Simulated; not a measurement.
The first iterations of a band of a periodic cell of 25 atoms, Si₈O₁₇ (surface SiO2(110), adsorbate O).

The calculation used an electronic-structure code, DFT PBEsol, scalar-relativistic, plane waves, PAW. Settings: PAW set soft_1, cutoff 420 eV, k mesh 2x2x1, gaussian smearing 0.05 eV, spin collinear.

```
movable images  : 5
climbing image  : yes
spring          : 5.0 eV/Å²
optimiser       : lbfgs
start path      : IDPP
force threshold : 0.05 eV/Å
iteration limit : 32
end points      : relaxed
atoms held      : 1, 2, 4, 6, 13, 14, 16, 18
```

First end point:

```xyz
25
Lattice="5.8891 0.0000 0.0000 0.0000 5.3272 0.0000 0.0000 0.0000 15.7566" Properties=species:S:1:pos:R:3
Si 0.000 0.000 1.000
Si 2.945 1.332 1.000
O 0.000 0.009 2.730
O 1.132 1.332 1.000
O 2.945 0.008 2.099
O 4.757 1.332 1.000
Si 2.945 -0.015 4.016
Si 0.000 1.331 4.096
O 2.943 -0.147 5.834
O 4.056 1.332 4.006
O 0.000 -0.014 5.075
O 1.833 1.331 4.005
Si 0.000 2.664 1.000
Si 2.945 3.995 1.000
O 0.000 2.655 2.730
O 1.132 3.995 1.000
O 2.945 2.655 2.100
O 4.757 3.995 1.000
Si 2.945 2.678 4.015
Si 0.000 3.995 4.053
O 2.946 2.809 5.833
O 4.074 3.996 3.895
O 0.001 2.677 5.074
O 1.815 3.995 3.895
O 2.936 3.994 6.495
```

Last end point:

Only the atoms that move by more than 0.05 Å are listed.
```
O9 2.946 0.145 5.833
O10 4.074 1.332 3.895
O12 1.815 1.331 3.895
O21 2.943 2.516 5.834
O22 4.056 3.995 4.006
O24 1.833 3.995 4.005
O25 2.936 6.658 6.495
```

| iteration | highest image above the first end (eV) | largest band force component (eV/Å) |
| --- | --- | --- |
| 1 | 2.765 | 7.498 |
| 2 | 2.062 | 3.334 |
| 3 | 1.888 | 2.131 |
| 4 | 1.931 | 4.027 |
| 5 | 1.752 | 3.279 |
| 6 | 1.674 | 0.678 |
| 7 | 1.667 | 1.069 |
| 8 | 1.657 | 1.151 |
| 9 | 1.649 | 1.223 |
| 10 | 1.643 | 1.325 |

Problem. Does the band converge within its limit, and where does its top end?

Solution. It did not converge within its limit. It ended after 32 iterations with the highest image 1.504 eV above the first end. The band didn't meet its force threshold, so its energies are provisional: the largest band force was still 0.60 eV/Å, and over the last iterations the top stayed at 1.51 eV. Limits of this set-up: coarse k mesh, thin slab, slab without dipole correction, PAW files made for another functional.

Time of the run: 42 min on 2 threads of Arm Neoverse V2 (shared host), peak memory 2.1 GiB.
